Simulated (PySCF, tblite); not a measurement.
# C₆H₅Br: geometry, infrared bands and NMR shifts

Wanted: the infrared bands and NMR shifts of C₆H₅Br (`BrC=C1C=CC=C1`), by calculation.

Programs: tblite 0.8.0 and PySCF 2.14.0, with density-fitted response routines of our own. Each step states its level of theory. These are calculated values for one molecule in the gas phase, unless marked as measured. Atoms count from 0, in the outputs and in this text.

## 1. Starting geometry

12 atoms, charge 0, multiplicity 1; geometry from: force field or distance geometry start.

Bonds of the start (Å): Br0–C1 1.86, C1–C2 1.32, C2–C3 1.45, C3–C4 1.34, C4–C5 1.45, C5–C6 1.35, C6–C2 1.46, C1–H7 1.08, C3–H8 1.09, C4–H9 1.08, C5–H10 1.08, C6–H11 1.07.

## 2. Geometry optimisation with GFN2-xTB

What the job is given:

```
{"job": {"kind": "relax", "xc": "GFN2-xTB", "basis": "xTB"}, "charge": 0, "multiplicity": 1}
Br     3.189400     1.160800    -0.262700
C      1.906500    -0.183300    -0.358200
C      0.610000    -0.071600    -0.109300
C     -0.352800    -1.153300    -0.203100
C     -1.557400    -0.652100     0.115500
C     -1.426600     0.764500     0.387600
C     -0.134100     1.129000     0.257700
H      2.357000    -1.135300    -0.618900
H     -0.123200    -2.187000    -0.448700
H     -2.494600    -1.190600     0.146500
H     -2.245300     1.409700     0.658800
H      0.272100     2.108600     0.408900
```

The run is started by

```console
> OMP_NUM_THREADS=1 python probes_run.py task.json out
```

One launch serves the whole session: the jobs run in the order shown.

Standard output:

```text
step      E/eV     max force
  0    -528.14317    1.043
  1    -528.16034    0.514
  2    -528.16719    0.263
  3    -528.17175    0.159
  4    -528.17426    0.133
  5    -528.17494    0.106
  6    -528.17555    0.083
  7    -528.17607    0.066
  8    -528.17643    0.052
  9    -528.17671    0.040
 10    -528.17689    0.035
 11    -528.17702    0.031
 12    -528.17712    0.031
 13    -528.17723    0.042
 14    -528.17733    0.038
 15    -528.17743    0.028
 16    -528.17754    0.033
 17    -528.17763    0.038
 18    -528.17771    0.035
 19    -528.17777    0.028
 20    -528.17783    0.019
 21    -528.17788    0.020
 22    -528.17791    0.013
 23    -528.17792    0.004
```

Relaxation path:

```tsv
step	energy from step 0 (eV)	largest force (eV/Å)
0	0.0000	1.0434
1	-0.0172	0.5145
2	-0.0240	0.2635
3	-0.0286	0.1586
4	-0.0311	0.1326
5	-0.0318	0.1060
6	-0.0324	0.0828
7	-0.0329	0.0664
8	-0.0333	0.0522
9	-0.0335	0.0404
10	-0.0337	0.0353
11	-0.0338	0.0315
12	-0.0339	0.0314
13	-0.0341	0.0424
14	-0.0342	0.0377
15	-0.0343	0.0280
16	-0.0344	0.0330
17	-0.0345	0.0381
18	-0.0345	0.0351
19	-0.0346	0.0277
20	-0.0347	0.0189
21	-0.0347	0.0201
22	-0.0347	0.0135
23	-0.0347	0.0045
```

Distances of close pairs at the start and the end, largest changes first:

```tsv
bond	before (Å)	after (Å)	change (Å)
Br0–C1	1.861	1.878	+0.017
C3–H8	1.087	1.073	-0.014
C1–C2	1.325	1.337	+0.012
C2–C3	1.451	1.463	+0.012
C4–C5	1.448	1.457	+0.008
C4–H9	1.081	1.075	-0.007
C1–H7	1.085	1.080	-0.005
C5–C6	1.349	1.344	-0.005
```

The end geometry stands in the next job.

## 3. Harmonic vibrations with GFN2-xTB

What the job is given:

```
{"job": {"kind": "ir", "xc": "GFN2-xTB", "basis": "xTB"}, "charge": 0, "multiplicity": 1}
Br     3.150474     1.208460    -0.248784
C      1.921345    -0.207223    -0.354872
C      0.612086    -0.076243    -0.117026
C     -0.365121    -1.162045    -0.192213
C     -1.570701    -0.651317     0.111142
C     -1.427863     0.770864     0.392453
C     -0.135959     1.117515     0.258596
H      2.376975    -1.146617    -0.629616
H     -0.117281    -2.174076    -0.448815
H     -2.505866    -1.179700     0.147604
H     -2.245128     1.414383     0.661971
H      0.308238     2.085313     0.393533
```

Standard output:

```text
mode    cm-1     km/mol
  1     112.5      0.03
  2     132.7      0.92
  3     248.0      7.09
  4     312.2      1.85
  5     513.4      0.02
  6     591.3      2.36
  7     655.3      1.71
  8     726.6     20.49
  9     755.8      6.71
 10     780.9      0.53
 11     796.7     27.62
 12     814.7      0.33
 13     862.5      0.59
 14     865.2      0.00
 15     935.0      6.54
 16    1048.7     17.02
 17    1087.9      1.38
 18    1090.6      5.83
 19    1144.7      1.06
 20    1218.0     15.50
 21    1274.6     17.29
 22    1316.2     31.26
 23    1536.4     47.73
 24    1602.8      0.23
 25    1633.0    149.81
 26    3071.6      7.57
 27    3133.9      6.25
 28    3140.7     44.73
 29    3155.4     52.61
 30    3158.1      3.45
```

Which atoms move in the most intense modes:

```tsv
cm⁻¹	km/mol	atoms
727	20.5	C1 49 %, C6 12 %, C2 11 %
797	27.6	H8 46 %, C3 16 %, H9 11 %
1275	17.3	C2 32 %, H7 18 %, C3 16 %, C6 12 %
1316	31.3	C5 22 %, C4 20 %, H10 10 %
1536	47.7	C3 26 %, C6 26 %, C4 21 %, C5 21 %
1633	149.8	C2 62 %, C1 34 %
3141	44.7	H10 46 %, H9 22 %, H11 15 %
3155	52.6	H8 56 %, H11 25 %
```

## 4. Nuclear shieldings: PBE0/pcSseg-1

Same as in step 3 but for these lines:

```diff
@@ -1,2 +1,2 @@
-{"job": {"kind": "ir", "xc": "GFN2-xTB", "basis": "xTB"}, "charge": 0, "multiplicity": 1}
+{"job": {"kind": "nmr", "xc": "PBE0", "basis": "pcSseg-1"}, "charge": 0, "multiplicity": 1}
 Br     3.150474     1.208460    -0.248784
```

Method: GIAO PBE0/pcSseg-1 NMR shielding, non-relativistic, gas phase.

Standard output:

```text
coarse grid: 50776 points
cycle   1  E = -2804.8057331437  dE =  2.829e-02  |g| = 7.998e-01  |ddm| = 3.604e+00
cycle   2  E = -2804.7084545380  dE =  9.728e-02  |g| = 8.208e-01  |ddm| = 1.182e+00
cycle   3  E = -2804.8252665311  dE = -1.168e-01  |g| = 3.753e-01  |ddm| = 1.073e+00
cycle   4  E = -2804.8634950636  dE = -3.823e-02  |g| = 9.195e-02  |ddm| = 3.900e-01
cycle   5  E = -2804.8651536349  dE = -1.659e-03  |g| = 3.324e-02  |ddm| = 1.194e-01
cycle   6  E = -2804.8654314026  dE = -2.778e-04  |g| = 9.031e-03  |ddm| = 3.889e-02
cycle   7  E = -2804.8654500949  dE = -1.869e-05  |g| = 2.279e-03  |ddm| = 1.066e-02
cycle   8  E = -2804.8654515076  dE = -1.413e-06  |g| = 7.487e-04  |ddm| = 3.564e-03
final grid: 107184 points
cycle   9  E = -2804.8654510849  dE =  1.005e-07  |g| = 1.021e-03  |ddm| = 2.279e-03
cycle  10  E = -2804.8654507586  dE =  3.263e-07  |g| = 1.516e-03  |ddm| = 2.314e-03
cycle  11  E = -2804.8654513301  dE = -5.715e-07  |g| = 2.428e-04  |ddm| = 1.463e-03
cycle  12  E = -2804.8654513467  dE = -1.659e-08  |g| = 2.817e-05  |ddm| = 2.540e-04
cycle  13  E = -2804.8654513469  dE = -1.514e-10  |g| = 3.068e-06  |ddm| = 2.687e-05
converged SCF energy = -2804.8654513469

GIAO shielding tensors (ppm)
atom      isotropic    diamagn.    paramagn.     s11        s22        s33       span
  0 Br    2038.621    3121.963   -1083.342   1431.216   2029.280   2655.368   1224.152
  1 C       41.588     246.104    -204.516    -34.927     34.343    125.348    160.275
  2 C       28.027     257.401    -229.374    -69.574     24.921    128.733    198.307
  3 C       58.275     249.050    -190.775    -42.319     71.624    145.519    187.838
  4 C       46.666     252.539    -205.873    -53.576     49.422    144.154    197.730
  5 C       44.844     252.434    -207.590    -59.065     47.486    146.112    205.177
  6 C       59.328     248.320    -188.992    -47.111     73.632    151.462    198.572
  7 H       24.541      29.191      -4.650     19.172     23.918     30.532     11.360
  8 H       25.572      31.578      -6.006     24.294     25.046     27.376      3.082
  9 H       25.092      30.600      -5.507     24.053     24.062     27.161      3.108
 10 H       24.961      30.550      -5.588     23.502     23.852     27.530      4.028
 11 H       24.836      30.885      -6.049     21.895     22.786     29.827      7.932
```

It took 37 s on 1 thread of Arm Neoverse N1, shared host; peak memory 0.87 GiB.

The references, computed at this level on geometries of the same kind, shield at (ppm): ¹H TMS 31.72, ¹³C TMS 186.9, ⁷⁹Br HBr 2622. Their shielding less the atom's gives the shift. The references are single molecules in the gas phase.

```tsv
atoms	environment	σ (ppm)	δ (ppm)	δ scaled to CDCl3
C2	fully substituted alkene carbon	28.0	158.9	153.2
C1	alkene CH	41.6	145.3	125.1
C5	alkene CH	44.8	142.1	136.8
C4	alkene CH	46.7	140.3	135.0
C3	alkene CH	58.3	128.7	123.6
C6	alkene CH	59.3	127.6	122.6
H7	hydrogen on an alkene CH	24.54	7.18	6.87
H11	hydrogen on an alkene CH	24.84	6.88	6.59
H10	hydrogen on an alkene CH	24.96	6.76	6.47
H9	hydrogen on an alkene CH	25.09	6.62	6.35
H8	hydrogen on an alkene CH	25.57	6.14	5.90
Br0	bromine bonded to C	2039	583	–
```

The scaled column applies a straight-line fit of computed shieldings to shifts measured in CDCl3, with any fitted terms for Cl, Br or S neighbours (root-mean-square error 0.16 ppm for H, 1.9 ppm for C).

Charges from the same density, by scheme (e):

```tsv
atoms	Mulliken	IAO	Hirshfeld	ESP fit
Br0	-0.06	0.05	0.02	0.03
C1	-0.03	-0.18	-0.02	-0.51
C2	-0.16	0.00	-0.02	0.56
C3	-0.04	-0.18	-0.07	-0.44
C4	-0.08	-0.16	-0.05	-0.12
C5	-0.07	-0.15	-0.05	-0.09
C6	-0.01	-0.19	-0.08	-0.41
```

Mayer bond orders: Br0–C1 1.12, C1–C2 1.61, C2–C3 1.06, C3–C4 1.72, C4–C5 1.11, C5–C6 1.72, C6–C2 1.09.

Ring of atoms C2, C3, C4, C5, C6: NICS(0) 1.3, NICS(1) -3.0, NICS(1)zz -2.0 ppm (means of both faces).

## 5. What came out

| quantity | value |
| --- | --- |
| strongest single infrared mode (GFN2-xTB) | 1633 cm⁻¹, 150 km/mol |
| zero-point energy (GFN2-xTB) | 53.9 kcal/mol |
| ¹³C shifts against TMS (PBE0/pcSseg-1) | 158.9, 145.3, 142.1, 140.3, 128.7, 127.6 ppm |
| ¹H shifts against TMS (PBE0/pcSseg-1) | 7.18, 6.88, 6.76, 6.62, 6.14 ppm |
| ⁷⁹Br shifts against HBr (PBE0/pcSseg-1) | 583 ppm |

**Reading.** Relaxing lowered the energy by 0.035 eV in 23 steps; the close pair that moved most is Br0–C1, from 1.861 to 1.878 Å. All 30 modes are real, so the xTB geometry is a minimum. The strongest single mode, at 1633 cm⁻¹, moves mainly C2 and C1. GFN2-xTB is a fitted tight-binding method: band positions and strengths are rough. Its intensities can rank the bands wrongly. C1 stands next to heavy halogen, whose spin-orbit shielding this run leaves out, so the computed shift lies too far downfield, most of all for carbon beside Br or I. At PBE0/pcSseg-1: The largest span, 1224 ppm, is at Br0, where the paramagnetic term is -1083 ppm. Spin-orbit coupling is left out, which matters for shieldings and couplings at and beside the heavy atoms.
